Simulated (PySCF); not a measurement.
# PtF6 (-2): ligand-field states, spin distribution, part 2 of 2

PySCF 2.14.0. Atoms count from 0. The steps go on from the part before.

## 8. Ligand-field states: state-averaged CASSCF (basis x2c-TZVPall) in water

What the job is given:

```
{"job": {"kind": "lf", "basis": "x2c-TZVPall", "nevpt": true, "solvent": "water"}, "charge": -2, "metal": "Pt", "open_shell": "d6"}
Pt     0.000000     0.000000     0.000000
F      1.945077    -0.000000    -0.000000
F     -1.945077     0.000000     0.000000
F      0.000000     1.945077    -0.000000
F     -0.000000    -1.945077     0.000000
F      0.000000     0.000000     1.945077
F     -0.000000    -0.000000    -1.945077
```

With the program's defaults for keys left out, this is: state-averaged CASSCF of the metal d shell, SC-NEVPT2 on the averaged canonical orbitals, state-interaction spin-orbit coupling.

The program printed:

```text
basis functions 267, electrons 134, active (6e, 5o)
stage 1: DIIS on the effective Fock matrix, level shift 0.30
cycle   1  E = -19005.3372020835  dE = -1.901e+04  max|g| = 2.817e+00
cycle   2  E = -19007.7321906441  dE = -2.395e+00  max|g| = 1.563e+00
cycle   3  E = -19009.9608377292  dE = -2.229e+00  max|g| = 7.623e-01
cycle   4  E = -19010.4396661801  dE = -4.788e-01  max|g| = 6.534e-02
cycle   5  E = -19010.4483811464  dE = -8.715e-03  max|g| = 1.861e-02
cycle   6  E = -19010.4495339054  dE = -1.153e-03  max|g| = 1.160e-02
cycle   7  E = -19010.4497939659  dE = -2.601e-04  max|g| = 4.236e-03
cycle   8  E = -19010.4498305663  dE = -3.660e-05  max|g| = 2.256e-03
cycle   9  E = -19010.4498421139  dE = -1.155e-05  max|g| = 1.478e-03
cycle  10  E = -19010.4498447927  dE = -2.679e-06  max|g| = 6.518e-04
cycle  11  E = -19010.4498453088  dE = -5.162e-07  max|g| = 2.295e-04
cycle  12  E = -19010.4498454699  dE = -1.611e-07  max|g| = 1.107e-04
cycle  13  E = -19010.4498454955  dE = -2.552e-08  max|g| = 7.549e-05
cycle  14  E = -19010.4498455061  dE = -1.066e-08  max|g| = 4.344e-05
cycle  15  E = -19010.4498455087  dE = -2.561e-09  max|g| = 3.019e-05
cycle  16  E = -19010.4498455099  dE = -1.230e-09  max|g| = 2.038e-05
cycle  17  E = -19010.4498455104  dE = -4.911e-10  max|g| = 1.372e-05
cycle  18  E = -19010.4498455106  dE = -2.292e-10  max|g| = 8.139e-06
converged average energy = -19010.4498455106

 mult deg   label        CASSCF/cm-1   NEVPT2/cm-1
   1   1   1A1g                0.0           0.0
   3   3   3T1g            22999.3       26748.3
   3   3   3T2g            28655.8       30852.6
   1   3   1T1g            28597.8       31862.8
   1   3   1T2g            38628.9       39405.5
   5   3   5T2g            37682.0       46820.9
   3   3   3T1g            52392.6       58810.5
   3   3   3T2g            52650.3       59427.7
   3   3   3T1g            55837.2       61976.0
   3   3   3T2g            58196.2       62352.0
   3   2   3Eg             55859.0       62458.6
   1   3   1T2g            58998.1       64913.9
   1   2   1Eg             60101.2       65306.3
   1   1   1A1g            61076.7       66242.1
   1   3   1T2g            65858.6       69667.4
   1   3   1T1g            66334.9       70013.7
   1   1   1A2g            67346.7       70370.7
   3   3   3T1g            72307.3       72242.6
   3   1   3A2g            68284.6       73371.0
   1   2   1Eg             75159.0       76795.3
   5   2   5Eg             68945.0       79631.9
   1   3   1T2g            80237.0       80391.1
   1   2   1Eg             87622.6       89420.2
   3   2   3Eg             83254.3       91948.9
   3   3   3T1g            85179.7       93792.2
   3   3   3T2g            85858.9       94321.0
   1   1   1A1g            92128.0       94921.4
   3   1   3A1g            86767.3       95077.5
   3   2   3Eg             89493.6       96479.9
   3   1   3A2g            92267.4       97976.9
   1   3   1T2g            92984.9       99404.9
   1   1   1A2g            92681.5      100133.9
   1   3   1T1g            94871.4      101474.2
   1   2   1Eg            102709.3      102251.9
   1   1   1A1g           104347.5      103107.3
   3   3   3T2g           102420.6      106047.8
   3   3   3T1g           102951.4      106622.2
   1   3   1T1g           109345.9      111801.1
   1   3   1T2g           109314.6      113518.1
   3   3   3T1g           120151.0      129226.4
   1   2   1Eg            130686.5      137897.3
   1   3   1T2g           133739.4      138205.3
   1   1   1A1g           150671.4      150614.7

spin-orbit levels / cm-1
      0.00  x1  1A1g 0.89 3T1g 0.11
  24266.64  x2  3T1g 0.66 3T2g 0.25 5T2g 0.05
  25406.88  x3  3T1g 0.82 3T2g 0.06 1T2g 0.05
  25725.17  x3  3T2g 0.38 3T1g 0.34 1T1g 0.19
  31629.44  x1  3T1g 0.73 1A1g 0.11 5T2g 0.10
  31930.57  x3  3T1g 0.57 3T2g 0.24 1T1g 0.12
  33440.66  x2  3T2g 0.67 3T1g 0.28
  34813.40  x3  3T2g 0.86 3T1g 0.07 5T2g 0.04
  36082.01  x1  3T2g 0.96
  36148.61  x3  1T1g 0.63 3T2g 0.30
  41378.80  x3  1T2g 0.86 3T1g 0.05 3T2g 0.04
  45384.07  x3  5T2g 0.87 3A2g 0.06 3T2g 0.04
  49039.12  x3  5T2g 0.92 3T2g 0.04
  49113.75  x2  5T2g 0.90 3T2g 0.04
  52079.21  x3  5T2g 0.88 3T1g 0.04
  52195.36  x3  5T2g 0.83 3T1g 0.06 3T1g 0.05
  52315.26  x1  5T2g 0.78 3T1g 0.09 3T1g 0.07
  56455.14  x2  3T1g 0.41 3T2g 0.22 3T2g 0.14
  59177.70  x3  3T2g 0.64 3T1g 0.18 3A2g 0.04
  59799.87  x1  3T1g 0.54 1A1g 0.18 3T1g 0.12
  60357.73  x3  3T1g 0.45 3T2g 0.39 3Eg 0.06
  60537.11  x1  3T2g 0.82 3T2g 0.15
  60895.87  x2  3T1g 0.42 3T2g 0.32 3T2g 0.13
  61251.32  x3  3T1g 0.65 3T2g 0.09 3T2g 0.06
  62290.85  x3  3T1g 0.28 3T2g 0.19 3Eg 0.15
  62590.40  x3  3T1g 0.34 1T2g 0.24 3T2g 0.17
```

Wall time 85 s (1 thread of Arm Neoverse N1, shared host); peak memory 1.3 GiB.

Warnings kept with the result: strongly covalent, metal-shell active space is small for this complex.

From this job:

```tsv
quantity	value
spin-orbit constant ζ	4448 cm⁻¹
```

Powder susceptibility:

```tsv
T (K)	χT (cm³ K/mol)	μ(eff)
2	0.000	0.03
20	0.001	0.10
100	0.006	0.21
300	0.017	0.37
```

## 9. Ligand-field states: state-averaged CASSCF (avg hs) in water

The job, as its differences from that of step 8:

```diff
@@ -1,2 +1,2 @@
-{"job": {"kind": "lf", "basis": "x2c-TZVPall", "nevpt": true, "solvent": "water"}, "charge": -2, "metal": "Pt", "open_shell": "d6"}
+{"job": {"kind": "lf", "basis": {"metal": "x2c-TZVPall", "ligand": "x2c-SVPall"}, "nevpt": true, "solvent": "water", "avg": "hs"}, "charge": -2, "metal": "Pt", "open_shell": "d6"}
 Pt     0.000000     0.000000     0.000000
```

With the program's defaults for keys left out, this is: state-averaged CASSCF of the metal d shell, SC-NEVPT2 on the averaged canonical orbitals, state-interaction spin-orbit coupling.

The program printed:

```text
basis functions 165, electrons 134, active (6e, 5o)
stage 1: DIIS on the effective Fock matrix, level shift 0.30
cycle   1  E = -19004.7154315740  dE = -1.900e+04  max|g| = 2.746e+00
cycle   2  E = -19007.3463884495  dE = -2.631e+00  max|g| = 1.608e+00
cycle   3  E = -19009.4392859215  dE = -2.093e+00  max|g| = 7.277e-01
cycle   4  E = -19009.7755951473  dE = -3.363e-01  max|g| = 7.229e-02
cycle   5  E = -19009.7921496993  dE = -1.655e-02  max|g| = 2.465e-02
cycle   6  E = -19009.7937636138  dE = -1.614e-03  max|g| = 2.919e-02
cycle   7  E = -19009.7945119831  dE = -7.484e-04  max|g| = 5.035e-03
cycle   8  E = -19009.7946142956  dE = -1.023e-04  max|g| = 3.419e-03
cycle   9  E = -19009.7946464057  dE = -3.211e-05  max|g| = 2.662e-03
cycle  10  E = -19009.7946492650  dE = -2.859e-06  max|g| = 9.358e-04
cycle  11  E = -19009.7946517035  dE = -2.438e-06  max|g| = 6.035e-04
...
cycle  32  E = -19009.7946528960  dE = -2.681e-09  max|g| = 5.615e-05
cycle  33  E = -19009.7946528984  dE = -2.434e-09  max|g| = 4.400e-05
cycle  34  E = -19009.7946529001  dE = -1.681e-09  max|g| = 3.160e-05
cycle  35  E = -19009.7946529011  dE = -1.051e-09  max|g| = 2.456e-05
cycle  36  E = -19009.7946529017  dE = -5.821e-10  max|g| = 1.919e-05
cycle  37  E = -19009.7946529019  dE = -2.292e-10  max|g| = 1.583e-05
cycle  38  E = -19009.7946529021  dE = -1.273e-10  max|g| = 1.454e-05
cycle  39  E = -19009.7946529022  dE = -8.004e-11  max|g| = 1.312e-05
cycle  40  E = -19009.7946529022  dE = -5.821e-11  max|g| = 1.182e-05
stage 2: quasi-Newton rotations from the point of smallest gradient
cycle  42  E = -19009.7946529024  dE = -1.855e-10  max|g| = 8.267e-06
converged average energy = -19009.7946529024

 mult deg   label        CASSCF/cm-1   NEVPT2/cm-1
   1   1   1A1g                0.0           0.0
   3   3   3T1g            22928.7       28296.0
   3   3   3T2g            28537.8       32755.8
   1   3   1T1g            28816.8       33566.9
   1   3   1T2g            39092.3       41649.8
   5   3   5T2g            37260.4       49468.9
   3   3   3T1g            52633.5       61956.6
   3   3   3T2g            52975.4       62513.5
   3   3   3T1g            56435.8       65358.6
   3   2   3Eg             56318.4       65745.6
   3   3   3T2g            58614.7       65845.4
   1   3   1T2g            59691.1       68231.8
   1   2   1Eg             60814.1       68807.8
   1   1   1A1g            61864.2       69756.6
   1   3   1T2g            66982.7       73346.2
   1   3   1T1g            67195.6       73876.4
   1   1   1A2g            68023.8       74334.2
   3   3   3T1g            72829.2       76641.0
   3   1   3A2g            69448.0       77208.5
   1   2   1Eg             76355.8       80991.0
   5   2   5Eg             68915.7       83993.0
   1   3   1T2g            81285.5       85112.3
   1   2   1Eg             88643.3       94416.3
   3   2   3Eg             84034.3       96668.9
   3   3   3T1g            86232.7       98576.4
   3   3   3T2g            86983.2       99164.9
   1   1   1A1g            93569.9       99997.7
   3   1   3A1g            87923.3      100027.7
   3   2   3Eg             90826.5      101502.1
   3   1   3A2g            93988.9      102934.1
   1   3   1T2g            94442.9      104454.5
   1   1   1A2g            94155.3      105183.7
   1   3   1T1g            96556.6      106509.8
   1   2   1Eg            104893.5      107642.3
   1   1   1A1g           106440.1      108847.2
   3   3   3T2g           104141.6      111602.2
   3   3   3T1g           104726.5      112266.7
   1   3   1T1g           111410.8      117577.6
   1   3   1T2g           111380.3      119398.9
   3   3   3T1g           122270.2      135500.6
   1   2   1Eg            133264.1      144623.6
   1   3   1T2g           136909.7      144744.5
   1   1   1A1g           154727.8      157677.9

spin-orbit levels / cm-1
      0.00  x1  1A1g 0.89 3T1g 0.10
  25728.74  x2  3T1g 0.67 3T2g 0.25 5T2g 0.05
  26883.39  x3  3T1g 0.83 3T2g 0.06 1T2g 0.05
  27267.13  x3  3T2g 0.37 3T1g 0.35 1T1g 0.19
  33282.00  x1  3T1g 0.74 1A1g 0.10 5T2g 0.10
  33643.52  x3  3T1g 0.57 3T2g 0.24 1T1g 0.13
  35288.86  x2  3T2g 0.68 3T1g 0.27
  36778.25  x3  3T2g 0.87 3T1g 0.06 5T2g 0.04
  38030.65  x3  1T1g 0.62 3T2g 0.32
  38118.31  x1  3T2g 0.96
  43624.34  x3  1T2g 0.86 3T1g 0.05 3T2g 0.04
  47906.14  x3  5T2g 0.87 3A2g 0.05 3T2g 0.04
  51668.98  x3  5T2g 0.92 3T2g 0.04
  51743.33  x2  5T2g 0.90 3T2g 0.04
  54808.10  x3  5T2g 0.88 3T1g 0.04
  54927.20  x3  5T2g 0.84 3T1g 0.06 3T1g 0.05
  55051.85  x1  5T2g 0.79 3T1g 0.09 3T1g 0.07
  59504.17  x2  3T1g 0.43 3T2g 0.20 3T2g 0.16
  62243.23  x3  3T2g 0.65 3T1g 0.18 3A2g 0.04
  62981.44  x1  3T1g 0.58 1A1g 0.18 3T1g 0.10
  63428.14  x3  3T1g 0.44 3T2g 0.41 3Eg 0.06
  63709.65  x1  3T2g 0.82 3T2g 0.15
  64179.10  x2  3T1g 0.44 3T2g 0.32 3T2g 0.14
  64418.03  x3  3T1g 0.66 3T2g 0.08 3T2g 0.06
  65507.12  x3  3T1g 0.25 3T2g 0.20 3T1g 0.16
  65839.12  x3  3T1g 0.34 1T2g 0.24 3T2g 0.17
```

Wall time 52 s (1 thread of Arm Neoverse N1, shared host); peak memory 0.71 GiB.

Warnings kept with the result: strongly covalent, metal-shell active space is small for this complex.

In short:

```tsv
quantity	value
spin-orbit constant ζ	4585 cm⁻¹
```

Powder susceptibility:

```tsv
T (K)	χT (cm³ K/mol)	μ(eff)
2	0.000	0.03
20	0.001	0.10
100	0.006	0.22
300	0.018	0.38
```

## 10. Ligand field across the series

From the NEVPT2 states (cm⁻¹; the spread is that of the fitted one-electron ligand-field levels):

```tsv
step	setting	ground state	next state	orbital spread	Racah B	ζ	μ(eff), 300 K
3	as given	1A1g	3T1g at 27676	33360	678	4450	0.36
8	basis x2c-TZVPall	1A1g	3T1g at 26748	32466	663	4448	0.37
9	avg hs	1A1g	3T1g at 28296	33885	706	4585	0.38
```

## 11. What came out

What follows sums up all 2 parts.

| quantity | value |
| --- | --- |
| point group | Oh |
| rotational constants (main isotopes) | 1.76, 1.76, 1.76 GHz |
| spin-orbit constant ζ (step 3, state-averaged CASSCF in water) | 4450 cm⁻¹ |
| ground multiplicity, μ(eff) at 300 K (step 3, 6 donors at 1.95 Å) | 1, 0.36 μB |
| ground multiplicity, μ(eff) at 300 K (step 8, 6 donors at 1.95 Å) | 1, 0.37 μB |
| ground multiplicity, μ(eff) at 300 K (step 9, 6 donors at 1.95 Å) | 1, 0.38 μB |

In words: Relaxing lowered the energy by 0.066 eV in 13 steps; the close pair that moved most is Pt0–F5, from 1.900 to 1.945 Å. In step 3, χT goes from 0.00 at 2 K to 0.02 cm³ K/mol at 300 K: the ground level is non-magnetic, and only a small temperature-independent term remains. The bonding is strongly covalent, and an active space of the metal's shell alone is small for it, so these values are rough.
